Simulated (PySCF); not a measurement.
# C₄H₅Br: NMR shieldings, spin-spin couplings, relativistic core levels

What do calculations give for the NMR shieldings, spin-spin couplings, relativistic core levels of C₄H₅Br (`C#CCCBr`)?

Computed with PySCF 2.14.0 and routines of our own; the level stands in each step. Atoms count from 0.

## Step 1: The system as given

10 atoms, charge 0, multiplicity 1; geometry from: GFN2-xTB.

## Step 2: Optimising the geometry at PBE0-D3(BJ)/def2-SVP

Job settings and geometry (Å):

```
{"job": {"xc": "PBE0", "basis": "def2-SVP", "d3": "d3bj", "grid": 1, "maxiter": 30, "shake": 0.01, "kind": "geom"}, "charge": 0, "multiplicity": 1}
C      2.328530    -0.326290     0.258260
C      1.182880    -0.275900    -0.168440
C     -0.198410    -0.220870    -0.655340
C     -1.044620     0.369590     0.429550
Br    -2.937890     0.444190    -0.187060
H      3.291690    -0.328950     0.603460
H     -0.211250     0.397310    -1.548330
H     -0.495420    -1.222190    -0.912440
H     -1.075280    -0.242240     1.351680
H     -0.789820     1.384410     0.693890
```

Launch:

```bash
$ OMP_NUM_THREADS=1 python heavy_run.py task.json out
```

This one command runs all jobs of the session in turn.

The program printed:

```text
step   0  E = -2728.60569038  max force = 0.069227
step   1  E = -2728.60825348  max force = 0.028101
step   2  E = -2728.60971633  max force = 0.010924
step   3  E = -2728.61085129  max force = 0.010569
step   4  E = -2728.61114183  max force = 0.002925
step   5  E = -2728.61115460  max force = 0.000449
optimisation converged
```

It took 25 s on 1 thread of Arm Neoverse V2, shared host; peak memory 0.46 GiB.

Relaxation path:

```csv
step,energy from step 0 (eV),largest force component (eV/Å)
0,0.0000,3.5598
1,-0.0697,1.4450
2,-0.1096,0.5617
3,-0.1404,0.5435
4,-0.1483,0.1504
5,-0.1487,0.0231
```

Close pairs (by a distance rule), those that changed most:

```
  bond  before (Å)  after (Å)  change (Å)
C3–Br4       1.993      1.940      -0.053
 C0–H5       1.023      1.074      +0.051
 C2–H7       1.076      1.103      +0.027
 C2–C3       1.497      1.522      +0.025
 C3–H9       1.079      1.097      +0.018
 C2–H6       1.086      1.103      +0.016
 C0–C1       1.224      1.211      -0.013
 C3–H8       1.107      1.097      -0.010
```

The final coordinates are the input of the step that follows.

```
                         at the end point                 value
  point group (found at 0.08 Å tolerance)                    Cs
rotational constants (GHz, main isotopes)  26.656, 1.028, 1.003
                        dipole moment (D)                  1.34
```

## Step 3: NMR shieldings: PBE0/pcJ-1 Br:dyall-v2z, spin–orbit

Job settings and geometry (Å):

```
{"job": {"kind": "hnmr", "xc": "PBE0", "basis": {"default": "pcJ-1", "Br": "dyall-v2z"}, "rel": "so"}, "charge": 0, "multiplicity": 1}
C      2.352010    -0.100147     0.305790
C      1.227145    -0.173228    -0.136508
C     -0.140951    -0.249078    -0.632095
C     -1.128360     0.285030     0.395889
Br    -2.949074     0.190939    -0.266933
H      3.353378    -0.041803     0.690131
H     -0.234396     0.323838    -1.569497
H     -0.392721    -1.293332    -0.880575
H     -1.099599    -0.299814     1.323779
H     -0.932715     1.338173     0.633187
```

Method: PBE0/pcJ-1 Br:dyall-v2z GIAO NMR shielding, X2C with spin-orbit coupling, screened-nuclear two-electron part, Gaussian nuclei, gas phase.

The program printed:

```text
spin-free SCF
coarse grid: 40416 points
cycle   1  E = -2761.2245632465  dE =  3.540e-01  |g| = 3.771e-01  |ddm| = 2.822e+00
cycle   2  E = -2761.2298601386  dE = -5.297e-03  |g| = 2.885e-01  |ddm| = 6.627e-01
cycle   3  E = -2761.2478374962  dE = -1.798e-02  |g| = 1.226e-01  |ddm| = 3.542e-01
cycle   4  E = -2761.2504151697  dE = -2.578e-03  |g| = 6.514e-02  |ddm| = 1.213e-01
cycle   5  E = -2761.2514226582  dE = -1.007e-03  |g| = 1.558e-02  |ddm| = 4.927e-02
cycle   6  E = -2761.2514712588  dE = -4.860e-05  |g| = 3.429e-03  |ddm| = 1.183e-02
cycle   7  E = -2761.2514742951  dE = -3.036e-06  |g| = 5.828e-04  |ddm| = 4.140e-03
final grid: 84768 points
cycle   8  E = -2761.2516245569  dE = -1.990e-08  |g| = 9.850e-04  |ddm| = 1.758e-03
cycle   9  E = -2761.2516244223  dE =  1.346e-07  |g| = 1.204e-03  |ddm| = 1.884e-03
cycle  10  E = -2761.2516246937  dE = -2.714e-07  |g| = 1.355e-04  |ddm| = 1.139e-03
cycle  11  E = -2761.2516246960  dE = -2.282e-09  |g| = 8.022e-05  |ddm| = 1.555e-04
converged SCF energy = -2761.2516246960
two-component SCF
cycle   1  E = -2761.1848117674  dE = -2.761e+03  |FDS-SDF| = 2.194e+01
cycle   2  E = -2761.3295188740  dE = -1.447e-01  |FDS-SDF| = 9.655e-02
cycle   3  E = -2761.3296507434  dE = -1.319e-04  |FDS-SDF| = 4.029e-03
cycle   4  E = -2761.3296605639  dE = -9.821e-06  |FDS-SDF| = 1.906e-03
cycle   5  E = -2761.3296618559  dE = -1.292e-06  |FDS-SDF| = 1.049e-03
cycle   6  E = -2761.3296623867  dE = -5.307e-07  |FDS-SDF| = 5.076e-04
cycle   7  E = -2761.3296624611  dE = -7.446e-08  |FDS-SDF| = 1.718e-04
cycle   8  E = -2761.3296624715  dE = -1.036e-08  |FDS-SDF| = 3.368e-05
converged, E = -2761.3296624715

Field gradients (au) and densities at the nuclei (bohr^-3)
atom        Vxx        Vyy        Vzz        centre      nuclear mean
  0 C      0.0874     0.1341    -0.2215        126.006        126.004
  1 C      0.1178     0.1283    -0.2462        126.043        126.041
  2 C     -0.0084    -0.1206     0.1290        125.688        125.686
  3 C     -0.1425    -0.2667     0.4092        125.819        125.817
  4 Br    -3.9744    -4.1507     8.1251      40817.360      40757.608
  5 H     -0.1668    -0.1687     0.3355          0.451          0.451
  6 H     -0.1313    -0.1418     0.2730          0.469          0.469
  7 H     -0.1313    -0.1418     0.2731          0.469          0.469
  8 H     -0.1332    -0.1455     0.2787          0.474          0.474
  9 H     -0.1333    -0.1456     0.2788          0.474          0.474
without picture change
  4 Br                           8.3989                     66240.652

Core orbital energies (eV)
atom   shell        mean    spread
  4 Br 1s       -13364.480   0.000
  4 Br 2s        -1753.806   0.000
  4 Br 3s         -246.817   0.000
  4 Br 4s          -22.214   0.000
  4 Br 2p1/2     -1577.427   0.000
  4 Br 2p3/2     -1530.076   0.070
  4 Br 3p1/2      -185.113   0.000
  4 Br 3p3/2      -178.171   0.234
  4 Br 3d3/2       -71.187   0.261
  4 Br 3d5/2       -70.095   0.351

Shielding tensors (ppm)
atom      isotropic    diamagn.    paramagn.     s11        s22        s33       span
  0 C       109.66      261.23     -151.58      36.89      39.50     252.58     215.69
  1 C       100.59      251.32     -150.73      -0.09       4.25     297.60     297.69
  2 C       160.26      246.27      -86.01     138.59     154.69     187.50      48.91
  3 C       157.50      244.42      -86.92     133.00     162.93     176.57      43.56
  4 Br     2628.34     2985.88     -357.53    2172.91    2440.56    3271.57    1098.66
  5 H        29.33       31.27       -1.95      24.18      24.22      39.59      15.41
  6 H        28.92       28.36        0.56      22.89      30.45      33.42      10.53
  7 H        28.91       28.36        0.55      22.90      30.41      33.41      10.51
  8 H        28.18       28.19       -0.01      21.31      28.37      34.85      13.54
  9 H        28.18       28.18       -0.00      21.30      28.38      34.86      13.55
```

It took 1.7 min on 1 thread of Arm Neoverse V2, shared host; peak memory 1.2 GiB.

From this job:

```
                       quantity       value
energy from spin-orbit coupling  -0.0780 Eh
```

The fields below are evaluated on a grid from the run's orbitals.

Frontier orbitals at PBE0/dyall-v2z+pcJ-1, with the share of their density that lies nearest to each atom:

```csv
orbital,energy (eV),lies on
HOMO,-7.78,Br4 72 %; C0 9 %; C1 7 %
LUMO,-0.19,Br4 35 %; C3 22 %; C0 11 %
```

ELF in a plane through or near 6 of the atoms.

Ten even steps from '0' (0.00) to '9' (1.00):
```
0000000000000000000000000000
0000000000000000000000000000
0000000000000000000000000000
0000000000000000000000000000
0000000000000000000000000000
0000011112210012210034410000
0000488545530026631367741000
0001999967763035344688862000
0003999956874031537536863000
0002999881836576267263662000
0000689726476859756354551000
0000024678738454316534730000
0000002568767425205888630000
0000001355532465103787510000
0000000123200243000454200000
0000000000000010000011000000
0000000000000000000000000000
0000000000000000000000000000
0000000000000000000000000000
0000000000000000000000000000
```
The map spans 12.0 Å across and 7.8 Å up, centred on the molecule. Atoms in the plane (x, y in Å): C0 (-2.4, 0.2), C1 (-1.2, -0.2), C2 (0.2, -0.7), C3 (1.1, 0.5), Br4 (3.0, 0.0), H5 (-3.4, 0.5).

log10 of the density (e/Å³) in the same plane.

Ten even steps from '0' (-4.0) to '9' (2.2):
```
0000000000000000000000000000
0000000000000000000000000000
0000000000000011111000000000
0000000111111122221111000000
0000012222222233333222210000
0001123333333344444333322000
0001344444443355654455433100
0012455655554456765566543211
0012456666655556966666543211
0012456687666566766798654211
0012345667796666666798654211
0001234566666696555676543210
0001234455666676545666543200
0000123344455565444555432100
0000012333334455433443321000
0000001222223343322232210000
0000000011112222211111100000
0000000000011122110000000000
0000000000000000000000000000
0000000000000000000000000000
```
The map spans 12.0 Å across and 7.8 Å up, centred on the molecule. Atoms in the plane (x, y in Å): C0 (-2.4, 0.2), C1 (-1.2, -0.2), C2 (0.2, -0.7), C3 (1.1, 0.5), Br4 (3.0, 0.0), H5 (-3.4, 0.5).

On the surface of density 0.002 e/bohr³ the electrostatic potential runs from -0.67 V near C0 to 1.58 V near H5.

## Step 4: Spin-spin couplings: PBE0/pcJ-1 Br:dyall-v2z, spin–orbit

The job, as its differences from that of step 3:

```diff
@@ -1,2 +1,2 @@
-{"job": {"kind": "hnmr", "xc": "PBE0", "basis": {"default": "pcJ-1", "Br": "dyall-v2z"}, "rel": "so"}, "charge": 0, "multiplicity": 1}
+{"job": {"kind": "hj", "xc": "PBE0", "basis": {"default": "pcJ-1", "Br": "dyall-v2z"}, "rel": "so", "atoms": [4]}, "charge": 0, "multiplicity": 1}
 C      2.352010    -0.100147     0.305790
```

With the program's defaults for keys left out, this is: PBE0/pcJ-1 Br:dyall-v2z indirect spin-spin coupling, X2C with spin-orbit coupling, screened-nuclear two-electron part, Gaussian nuclei, gas phase.

The program printed:

```text
spin-free SCF
coarse grid: 40416 points
cycle   1  E = -2761.2245632465  dE =  3.540e-01  |g| = 3.771e-01  |ddm| = 2.822e+00
cycle   2  E = -2761.2298601386  dE = -5.297e-03  |g| = 2.885e-01  |ddm| = 6.627e-01
cycle   3  E = -2761.2478374962  dE = -1.798e-02  |g| = 1.226e-01  |ddm| = 3.542e-01
cycle   4  E = -2761.2504151697  dE = -2.578e-03  |g| = 6.514e-02  |ddm| = 1.213e-01
cycle   5  E = -2761.2514226582  dE = -1.007e-03  |g| = 1.558e-02  |ddm| = 4.927e-02
cycle   6  E = -2761.2514712588  dE = -4.860e-05  |g| = 3.429e-03  |ddm| = 1.183e-02
cycle   7  E = -2761.2514742951  dE = -3.036e-06  |g| = 5.828e-04  |ddm| = 4.140e-03
final grid: 84768 points
cycle   8  E = -2761.2516245569  dE = -1.990e-08  |g| = 9.850e-04  |ddm| = 1.758e-03
cycle   9  E = -2761.2516244223  dE =  1.346e-07  |g| = 1.204e-03  |ddm| = 1.884e-03
cycle  10  E = -2761.2516246937  dE = -2.714e-07  |g| = 1.355e-04  |ddm| = 1.139e-03
cycle  11  E = -2761.2516246960  dE = -2.282e-09  |g| = 8.022e-05  |ddm| = 1.555e-04
converged SCF energy = -2761.2516246960
two-component SCF
cycle   1  E = -2761.1848117674  dE = -2.761e+03  |FDS-SDF| = 2.194e+01
cycle   2  E = -2761.3295188740  dE = -1.447e-01  |FDS-SDF| = 9.655e-02
cycle   3  E = -2761.3296507434  dE = -1.319e-04  |FDS-SDF| = 4.029e-03
cycle   4  E = -2761.3296605639  dE = -9.821e-06  |FDS-SDF| = 1.906e-03
cycle   5  E = -2761.3296618559  dE = -1.292e-06  |FDS-SDF| = 1.049e-03
cycle   6  E = -2761.3296623867  dE = -5.307e-07  |FDS-SDF| = 5.076e-04
cycle   7  E = -2761.3296624611  dE = -7.446e-08  |FDS-SDF| = 1.718e-04
cycle   8  E = -2761.3296624715  dE = -1.036e-08  |FDS-SDF| = 3.368e-05
converged, E = -2761.3296624715

Indirect spin-spin couplings
  i        j     bonds      J/Hz   K/1e19 T2/J   anisotropy/Hz
  4  79Br   0  13C    4        1.03        1.35        -6.7
  4  79Br   1  13C    3        6.73        8.86        35.7
  4  79Br   2  13C    2        7.29        9.60        42.4
  4  79Br   3  13C    1      -80.04     -105.38        68.7
  4  79Br   5   1H    5        0.71        0.23        -1.3
  4  79Br   6   1H    3        3.67        1.21         8.2
  4  79Br   7   1H    3        3.52        1.17         8.0
  4  79Br   8   1H    2       21.31        7.06       -30.5
  4  79Br   9   1H    2       21.28        7.05       -30.5
```

Run time: 81 s. Hardware: 1 thread of Arm Neoverse V2, shared host; peak memory 0.95 GiB.

In short:

```csv
quantity,value
energy from spin-orbit coupling,-0.0780 Eh
```

## Step 5: Relativistic core levels: PBE0/pcJ-1 Br:dyall-v2z, spin–orbit

The job, as its differences from that of step 4:

```diff
@@ -1,2 +1,2 @@
-{"job": {"kind": "hj", "xc": "PBE0", "basis": {"default": "pcJ-1", "Br": "dyall-v2z"}, "rel": "so", "atoms": [4]}, "charge": 0, "multiplicity": 1}
+{"job": {"kind": "hxps", "xc": "PBE0", "basis": {"default": "pcJ-1", "Br": "dyall-v2z"}, "rel": "so", "holes": [[4, "3d"]]}, "charge": 0, "multiplicity": 1}
 C      2.352010    -0.100147     0.305790
```

Method: PBE0/pcJ-1 Br:dyall-v2z core ionisation, delta-SCF with one localised hole, X2C with spin-orbit coupling, screened-nuclear two-electron part, Gaussian nuclei, gas phase.

The program printed:

```text
spin-free SCF
coarse grid: 40416 points
cycle   1  E = -2761.2245632465  dE =  3.540e-01  |g| = 3.771e-01  |ddm| = 2.822e+00
cycle   2  E = -2761.2298601386  dE = -5.297e-03  |g| = 2.885e-01  |ddm| = 6.627e-01
cycle   3  E = -2761.2478374962  dE = -1.798e-02  |g| = 1.226e-01  |ddm| = 3.542e-01
cycle   4  E = -2761.2504151697  dE = -2.578e-03  |g| = 6.514e-02  |ddm| = 1.213e-01
cycle   5  E = -2761.2514226582  dE = -1.007e-03  |g| = 1.558e-02  |ddm| = 4.927e-02
cycle   6  E = -2761.2514712588  dE = -4.860e-05  |g| = 3.429e-03  |ddm| = 1.183e-02
cycle   7  E = -2761.2514742951  dE = -3.036e-06  |g| = 5.828e-04  |ddm| = 4.140e-03
final grid: 84768 points
cycle   8  E = -2761.2516245569  dE = -1.990e-08  |g| = 9.850e-04  |ddm| = 1.758e-03
cycle   9  E = -2761.2516244223  dE =  1.346e-07  |g| = 1.204e-03  |ddm| = 1.884e-03
cycle  10  E = -2761.2516246937  dE = -2.714e-07  |g| = 1.355e-04  |ddm| = 1.139e-03
cycle  11  E = -2761.2516246960  dE = -2.282e-09  |g| = 8.022e-05  |ddm| = 1.555e-04
converged SCF energy = -2761.2516246960
two-component SCF
cycle   1  E = -2761.1848117674  dE = -2.761e+03  |FDS-SDF| = 2.194e+01
cycle   2  E = -2761.3295188740  dE = -1.447e-01  |FDS-SDF| = 9.655e-02
cycle   3  E = -2761.3296507434  dE = -1.319e-04  |FDS-SDF| = 4.029e-03
cycle   4  E = -2761.3296605639  dE = -9.821e-06  |FDS-SDF| = 1.906e-03
cycle   5  E = -2761.3296618559  dE = -1.292e-06  |FDS-SDF| = 1.049e-03
cycle   6  E = -2761.3296623867  dE = -5.307e-07  |FDS-SDF| = 5.076e-04
cycle   7  E = -2761.3296624611  dE = -7.446e-08  |FDS-SDF| = 1.718e-04
cycle   8  E = -2761.3296624715  dE = -1.036e-08  |FDS-SDF| = 3.368e-05
converged, E = -2761.3296624715

Field gradients (au) and densities at the nuclei (bohr^-3)
atom        Vxx        Vyy        Vzz        centre      nuclear mean
  0 C      0.0874     0.1341    -0.2215        126.006        126.004
  1 C      0.1178     0.1283    -0.2462        126.043        126.041
  2 C     -0.0084    -0.1206     0.1290        125.688        125.686
  3 C     -0.1425    -0.2667     0.4092        125.819        125.817
  4 Br    -3.9744    -4.1507     8.1251      40817.360      40757.608
  5 H     -0.1668    -0.1687     0.3355          0.451          0.451
  6 H     -0.1313    -0.1418     0.2730          0.469          0.469
  7 H     -0.1313    -0.1418     0.2731          0.469          0.469
  8 H     -0.1332    -0.1455     0.2787          0.474          0.474
  9 H     -0.1333    -0.1456     0.2788          0.474          0.474
without picture change
  4 Br                           8.3989                     66240.652

Core orbital energies (eV)
atom   shell        mean    spread
  4 Br 1s       -13364.480   0.000
  4 Br 2s        -1753.806   0.000
  4 Br 3s         -246.817   0.000
  4 Br 4s          -22.214   0.000
  4 Br 2p1/2     -1577.427   0.000
  4 Br 2p3/2     -1530.076   0.070
  4 Br 3p1/2      -185.113   0.000
  4 Br 3p3/2      -178.171   0.234
  4 Br 3d3/2       -71.187   0.261
  4 Br 3d5/2       -70.095   0.351

hole in 3d5/2 of atom 4
cycle   1  E = -2758.1809809009  dE = -2.758e+03  |FDS-SDF| = 2.201e+00
cycle   2  E = -2758.2997217110  dE = -1.187e-01  |FDS-SDF| = 2.181e+00
cycle   3  E = -2758.5416860524  dE = -2.420e-01  |FDS-SDF| = 1.240e-01
cycle   4  E = -2758.5433891075  dE = -1.703e-03  |FDS-SDF| = 3.691e-02
cycle   5  E = -2758.5436504456  dE = -2.613e-04  |FDS-SDF| = 1.976e-02
cycle   6  E = -2758.5437364636  dE = -8.602e-05  |FDS-SDF| = 6.814e-03
cycle   7  E = -2758.5437486407  dE = -1.218e-05  |FDS-SDF| = 7.861e-04
cycle   8  E = -2758.5437492517  dE = -6.111e-07  |FDS-SDF| = 2.873e-04
cycle   9  E = -2758.5437493304  dE = -7.870e-08  |FDS-SDF| = 1.308e-04
converged, E = -2758.5437493304

Core binding energies (eV)
atom   line    delta-SCF   -orbital   splitting
  4 Br 3d5/2       75.78      70.09     1.092
```

Run time: 62 s. Hardware: 1 thread of Arm Neoverse V2, shared host; peak memory 1.1 GiB.

From this job:

| quantity | value |
| --- | --- |
| energy from spin-orbit coupling | -0.0780 Eh |

## Step 6: NMR shieldings: PBE0/pcJ-1 Br:dyall-v2z, non-relativistic

The job, as its differences from that of step 5:

```diff
@@ -1,2 +1,2 @@
-{"job": {"kind": "hxps", "xc": "PBE0", "basis": {"default": "pcJ-1", "Br": "dyall-v2z"}, "rel": "so", "holes": [[4, "3d"]]}, "charge": 0, "multiplicity": 1}
+{"job": {"kind": "hnmr", "xc": "PBE0", "basis": {"default": "pcJ-1", "Br": "dyall-v2z"}, "rel": "nr"}, "charge": 0, "multiplicity": 1}
 C      2.352010    -0.100147     0.305790
```

With the program's defaults for keys left out, this is: PBE0/pcJ-1 Br:dyall-v2z GIAO NMR shielding, non-relativistic, Gaussian nuclei, gas phase.

The program printed:

```text
non-relativistic SCF
coarse grid: 40416 points
cycle   1  E = -2728.9947380430  dE = -2.096e+01  |g| = 2.223e+00  |ddm| = 2.884e+00
cycle   2  E = -2729.0088949129  dE = -1.416e-02  |g| = 8.755e-01  |ddm| = 6.316e-01
cycle   3  E = -2729.0318602513  dE = -2.297e-02  |g| = 4.052e-01  |ddm| = 4.449e-01
cycle   4  E = -2729.0410517857  dE = -9.192e-03  |g| = 1.304e-01  |ddm| = 2.367e-01
cycle   5  E = -2729.0451836834  dE = -4.132e-03  |g| = 2.490e-02  |ddm| = 9.384e-02
cycle   6  E = -2729.0453032178  dE = -1.195e-04  |g| = 3.137e-03  |ddm| = 2.150e-02
cycle   7  E = -2729.0453053382  dE = -2.120e-06  |g| = 8.180e-04  |ddm| = 3.700e-03
final grid: 84768 points
cycle   8  E = -2729.0453051885  dE =  1.444e-07  |g| = 1.170e-03  |ddm| = 2.143e-03
cycle   9  E = -2729.0453048281  dE =  3.604e-07  |g| = 1.727e-03  |ddm| = 2.754e-03
cycle  10  E = -2729.0453055119  dE = -6.837e-07  |g| = 9.977e-05  |ddm| = 1.613e-03
cycle  11  E = -2729.0453055139  dE = -2.030e-09  |g| = 3.439e-05  |ddm| = 7.903e-05
converged SCF energy = -2729.0453055139
check of the scalar solution
cycle   1  E = -2729.0453055139  dE = -2.729e+03  |FDS-SDF| = 3.439e-05
cycle   2  E = -2729.0453055132  dE =  6.776e-10  |FDS-SDF| = 6.299e-05
converged, E = -2729.0453055132

Field gradients (au) and densities at the nuclei (bohr^-3)
atom        Vxx        Vyy        Vzz        centre      nuclear mean
  0 C      0.0875     0.1345    -0.2220        125.434        125.431
  1 C      0.1178     0.1284    -0.2462        125.470        125.467
  2 C     -0.0077    -0.1207     0.1284        125.116        125.114
  3 C     -0.1436    -0.2669     0.4105        125.245        125.242
  4 Br    -3.7296    -3.8949     7.6245      29275.521      29251.693
  5 H     -0.1669    -0.1688     0.3357          0.451          0.451
  6 H     -0.1312    -0.1419     0.2731          0.469          0.469
  7 H     -0.1313    -0.1419     0.2732          0.469          0.469
  8 H     -0.1331    -0.1456     0.2787          0.474          0.474
  9 H     -0.1331    -0.1457     0.2788          0.474          0.474

Core orbital energies (eV)
atom   shell        mean    spread
  4 Br 1s       -13148.138   0.000
  4 Br 2s        -1703.638   0.000
  4 Br 3s         -238.459   0.000
  4 Br 4s          -21.584   0.000
  4 Br 2p        -1534.096   0.105
  4 Br 3p         -178.691   0.357
  4 Br 3d          -72.214   0.386

Shielding tensors (ppm)
atom      isotropic    diamagn.    paramagn.     s11        s22        s33       span
  0 C       108.34      262.21     -153.87      35.63      38.05     251.34     215.71
  1 C       100.21      252.28     -152.07       0.87       3.12     296.65     295.78
  2 C       158.60      247.15      -88.56     135.33     154.71     185.76      50.43
  3 C       144.96      244.86      -99.91     115.12     145.00     174.75      59.64
  4 Br     2313.89     3121.76     -807.86    1829.62    2094.65    3017.41    1187.79
  5 H        29.37       31.31       -1.94      24.25      24.26      39.60      15.36
  6 H        28.97       28.38        0.59      23.12      30.46      33.32      10.20
  7 H        28.96       28.38        0.57      23.13      30.42      33.32      10.19
  8 H        28.17       28.12        0.05      21.27      28.28      34.95      13.68
  9 H        28.17       28.11        0.06      21.27      28.29      34.96      13.70
```

It took 30 s on 1 thread of Arm Neoverse V2, shared host; peak memory 1.1 GiB.

(Continued in part 2 of 2.)
